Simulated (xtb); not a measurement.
# C4H5Cl (SMILES ClCC1C=C1) at GFN2-xTB

Aim: the electronic atomisation energy of C4H5Cl at GFN2-xTB, from 4 runs. 

The calculation is run with xtb 6.7.1.

1 further run of the same task is left out (set aside as unsound or not needed).

## 1. Starting point

The species is C4H5Cl (10 atoms), meant as a singlet with charge 0. SMILES: `ClCC1C=C1`. Geometry: relaxed at GFN2-xTB. This is one conformer, not always the lowest.

Bond lengths: Cl1–C2 1.794 Å, C2–C3 1.506 Å, C3–C4 1.502 Å, C3–C5 1.502 Å, C4–C5 1.298 Å, C2–H6 1.090 Å, C2–H7 1.090 Å, C3–H8 1.087 Å, C4–H9 1.061 Å, C5–H10 1.061 Å. Some angles: Cl1–C2–C3 110.5°, C2–C3–C4 120.2°, C2–C3–C5 119.9°, C4–C3–C5 51.2°, C3–C4–C5 64.4°, C3–C5–C4 64.4°, Cl1–C2–H6 106.5°, Cl1–C2–H7 106.1°, C3–C2–H6 111.4°, C3–C2–H7 111.9°.

## 2. Energy and gradient at GFN2-xTB

xcontrol

```
$chrg 0
$spin 0
$end
```

coord

```
$coord
     -4.237918704347      0.130221027248      2.280823843378  cl
     -1.551332867489      1.551843093543      0.778000245508  c
     -0.260101903793     -0.319099153404     -0.933033376773  c
      1.555357984134     -2.217971552473      0.140349959276  c
      2.573391241993     -0.363280950198     -1.100217447018  c
     -0.297934220808      2.177399132578      2.288382747877  h
     -2.272886993655      3.176667410018     -0.263163260115  h
     -1.382391351947     -0.830572426296     -2.575337659901  h
      1.699203936741     -3.911071673832      1.205153938719  h
      4.174612879172      0.605846195555     -1.820958990951  h
$end
```

Started as:

```console
$ xtb coord -I xcontrol --gfn2 --grad > out.txt 2> xtb.err
```

The log of the run (excerpt; [...] marks lines left out):

```text
* xtb version 6.7.1
[...]
          :  # basis functions                  31          :
[...]
          :  # electrons                        28          :
[...]
          :  Hamiltonian                  GFN2-xTB          :
[...]
          :  net charge                          0          :
          :  unpaired electrons                  0          :
[...]
   *** convergence criteria satisfied after 12 iterations ***
[...]
         ::                     SUMMARY                     ::
         :::::::::::::::::::::::::::::::::::::::::::::::::::::
         :: total energy             -15.559018940213 Eh    ::
         :: gradient norm              0.000284179674 Eh/a0 ::
         :: HOMO-LUMO gap              4.725971523862 eV    ::
         ::.................................................::
         :: SCC energy               -15.763347225941 Eh    ::
         :: -> isotropic ES            0.006525790108 Eh    ::
         :: -> anisotropic ES          0.000264685569 Eh    ::
         :: -> anisotropic XC          0.010845526353 Eh    ::
         :: -> dispersion             -0.005728699041 Eh    ::
         :: repulsion energy           0.204328285728 Eh    ::
         :: add. restraining           0.000000000000 Eh    ::
         :: total charge              -0.000000000000 e     ::
         :::::::::::::::::::::::::::::::::::::::::::::::::::::
[...]
        14        2.0000           -0.4017044             -10.9309 (HOMO)
        15                         -0.2280281              -6.2050 (LUMO)
[...]
     #   Z          covCN         q      C6AA      α(0)
     1  17 cl       0.918    -0.219   106.042    15.754
     2   6 c        3.713     0.026    20.261     6.432
     3   6 c        3.886    -0.023    20.931     6.504
     4   6 c        2.885    -0.026    28.652     8.776
     5   6 c        2.885    -0.037    28.921     8.817
     6   1 h        0.925     0.056     2.241     2.341
     7   1 h        0.925     0.059     2.208     2.324
     8   1 h        0.925     0.030     2.581     2.513
     9   1 h        0.927     0.069     2.098     2.265
    10   1 h        0.927     0.064     2.155     2.295
[...]
     #   Z sym  total        # sym  WBO       # sym  WBO       # sym  WBO
 ---------------------------------------------------------------------------
     1  17 cl   0.985 --     2 c    0.932
     2   6 c    3.938 --     3 c    1.016     6 h    0.980     7 h    0.977
                             1 cl   0.932
     3   6 c    3.909 --     2 c    1.016     8 h    0.967     4 c    0.945
                             5 c    0.936
     4   6 c    3.947 --     5 c    1.986     9 h    0.965     3 c    0.945
     5   6 c    3.948 --     4 c    1.986    10 h    0.965     3 c    0.936
     6   1 h    0.997 --     2 c    0.980
     7   1 h    0.996 --     2 c    0.977
     8   1 h    0.999 --     3 c    0.967
     9   1 h    0.995 --     4 c    0.965
    10   1 h    0.996 --     5 c    0.965
 ---------------------------------------------------------------------------
[...]
molecular dipole:
                 x           y           z       tot (Debye)
 q only:        0.946       0.146      -0.418
   full:        0.962       0.193      -0.406       2.699
molecular quadrupole (traceless):
[...]
          | TOTAL ENERGY              -15.559018940213 Eh   |
          | GRADIENT NORM               0.000284179674 Eh/α |
          | HOMO-LUMO GAP               4.725971523862 eV   |
           -------------------------------------------------
[...]
```

Standard error:

```text
normal termination of xtb
```

It took 0.047 s on 1 thread of Intel Xeon Platinum 8259CL at 2.50GHz (Skylake/Cascade Lake), shared host.

## 3. The C atom: a single-point energy at GFN2-xTB

input.inp

```
$chrg 0
$spin 2
$end
```

start.xyz

```xyz
1

C      0.00000000     0.00000000     0.00000000
```

Run the same way, it converges to -1.79330 Eh (log not shown).

## 4. The Cl atom: the energy at GFN2-xTB

xcontrol

```
$chrg 0
$spin 1
$end
```

coord

```
$coord angs
     0.0000000     0.0000000     0.0000000  Cl
$end
```

Started as:

```console
$ xtb coord -I xcontrol --json | tee out.txt
```

The log of the run (excerpt; [...] marks lines left out):

```text
* xtb version 6.7.1
[...]
          :  # basis functions                  10          :
[...]
          :  # electrons                         7          :
[...]
          :  Hamiltonian                  GFN2-xTB          :
[...]
          :  net charge                          0          :
          :  unpaired electrons                  1          :
[...]
   *** convergence criteria satisfied after 3 iterations ***
[...]
         ::                     SUMMARY                     ::
         :::::::::::::::::::::::::::::::::::::::::::::::::::::
         :: total energy              -4.482525134961 Eh    ::
         :: gradient norm              0.000000000000 Eh/a0 ::
         :: HOMO-LUMO gap             12.433420000000 eV    ::
         ::.................................................::
         :: SCC energy                -4.482525134961 Eh    ::
         :: -> isotropic ES            0.000000000000 Eh    ::
         :: -> anisotropic ES          0.000000000000 Eh    ::
         :: -> anisotropic XC          0.000000000000 Eh    ::
         :: -> dispersion              0.000000000000 Eh    ::
         :: repulsion energy           0.000000000000 Eh    ::
         :: add. restraining           0.000000000000 Eh    ::
         :: total charge               0.000000000000 e     ::
         :::::::::::::::::::::::::::::::::::::::::::::::::::::
[...]
         4        1.6667           -0.4657520             -12.6738 (HOMO)
         5                         -0.0088323              -0.2403 (LUMO)
[...]
     #   Z          covCN         q      C6AA      α(0)
     1  17 Cl       0.000     0.000    92.710    14.654
 Mol. C6AA /au·bohr⁶  :         92.710205
 Mol. C8AA /au·bohr⁸  :       3868.199895
 Mol. α(0) /au        :         14.653772
[...]
molecular dipole:
                 x           y           z       tot (Debye)
 q only:        0.000       0.000       0.000
   full:        0.000       0.000       0.000       0.000
molecular quadrupole (traceless):
[...]
          | TOTAL ENERGY               -4.482525134961 Eh   |
          | GRADIENT NORM               0.000000000000 Eh/α |
          | HOMO-LUMO GAP              12.433420000000 eV   |
           -------------------------------------------------
[...]
```

Standard error:

```text
normal termination of xtb
```

Run time: 0.064 s. Hardware: 1 thread of Intel Xeon Platinum 8259CL at 2.50GHz (Skylake/Cascade Lake), shared host.

## 5. The H atom: the energy at GFN2-xTB

coord

```
$coord
      0.000000000000      0.000000000000      0.000000000000  h
$end
```

Started as:

```console
$ xtb coord -u 1 --gfn2 --scc > run.log 2> xtb.err
```

The log of the run (excerpt; [...] marks lines left out):

```text
* xtb version 6.7.1
[...]
          :  # basis functions                   1          :
[...]
          :  # electrons                         1          :
[...]
          :  Hamiltonian                  GFN2-xTB          :
[...]
          :  net charge                          0          :
          :  unpaired electrons                  1          :
[...]
   *** convergence criteria satisfied after 3 iterations ***
[...]
         ::                     SUMMARY                     ::
         :::::::::::::::::::::::::::::::::::::::::::::::::::::
         :: total energy              -0.393482763936 Eh    ::
         :: gradient norm              0.000000000000 Eh/a0 ::
         :: HOMO-LUMO gap              0.000000000000 eV    ::
         ::.................................................::
         :: SCC energy                -0.393482763936 Eh    ::
         :: -> isotropic ES            0.000000000000 Eh    ::
         :: -> anisotropic ES          0.000000000000 Eh    ::
         :: -> anisotropic XC          0.000000000000 Eh    ::
         :: -> dispersion              0.000000000000 Eh    ::
         :: repulsion energy           0.000000000000 Eh    ::
         :: add. restraining           0.000000000000 Eh    ::
         :: total charge               0.000000000000 e     ::
         :::::::::::::::::::::::::::::::::::::::::::::::::::::
[...]
         1        1.0000           -0.3934828             -10.7072 (HOMO)
      -------------------------------------------------------------
[...]
     #   Z          covCN         q      C6AA      α(0)
     1   1 h        0.000     0.000     7.620     5.048
 Mol. C6AA /au·bohr⁶  :          7.620475
 Mol. C8AA /au·bohr⁸  :         92.118965
 Mol. α(0) /au        :          5.047619
[...]
molecular dipole:
                 x           y           z       tot (Debye)
 q only:        0.000       0.000       0.000
   full:        0.000       0.000       0.000       0.000
molecular quadrupole (traceless):
[...]
          | TOTAL ENERGY               -0.393482763936 Eh   |
          | GRADIENT NORM               0.000000000000 Eh/α |
          | HOMO-LUMO GAP              10.707211000000 eV   |
           -------------------------------------------------
[...]
```

Standard error:

```text
normal termination of xtb
```

It took 0.055 s on 1 thread of Intel Xeon Platinum 8259CL at 2.50GHz (Skylake/Cascade Lake), shared host.

## 6. What came out

Level: GFN2-xTB.

| quantity | value |
| --- | --- |
| molecule: total energy | -15.55902 Eh |
| molecule: dipole moment | 2.70 D |
| molecule: HOMO energy | -10.93 eV |
| molecule: LUMO energy | -6.21 eV |
| molecule: HOMO–LUMO gap | 4.73 eV |
| molecule: dispersion energy | -15.04 kJ/mol |
| molecule: largest force on an atom | 0.009 eV/Å |
| molecule: mean polarisability (D4 model) | 58.0 bohr³ |
| C atom: total energy | -1.79330 Eh |
| C atom: dipole moment | 0.00 D |
| C atom: HOMO energy (partly filled) | -12.88 eV |
| C atom: LUMO energy | -12.88 eV |
| C atom: mean polarisability (D4 model) | 12.3 bohr³ |
| Cl atom: total energy | -4.48253 Eh |
| Cl atom: dipole moment | 0.00 D |
| Cl atom: HOMO energy (partly filled) | -12.67 eV |
| Cl atom: LUMO energy | -0.24 eV |
| Cl atom: mean polarisability (D4 model) | 14.7 bohr³ |
| H atom: total energy | -0.39348 Eh |
| H atom: dipole moment | 0.00 D |
| H atom: HOMO energy (partly filled) | -10.71 eV |
| H atom: mean polarisability (D4 model) | 5.0 bohr³ |
| electronic atomisation energy | 52.678 eV |

The method runs without spin polarisation, so open shells lack the exchange term that lowers high spin: such energies come out too high. Taking the molecule apart into free atoms costs 52.68 eV (5083 kJ/mol), before zero-point energy and without spin-orbit coupling. Tight-binding and semi-empirical models aren't fitted to free atoms, so this value can be far from the true one. Mulliken charges (molecule) run from -0.22 on Cl1 to +0.07 on H9.
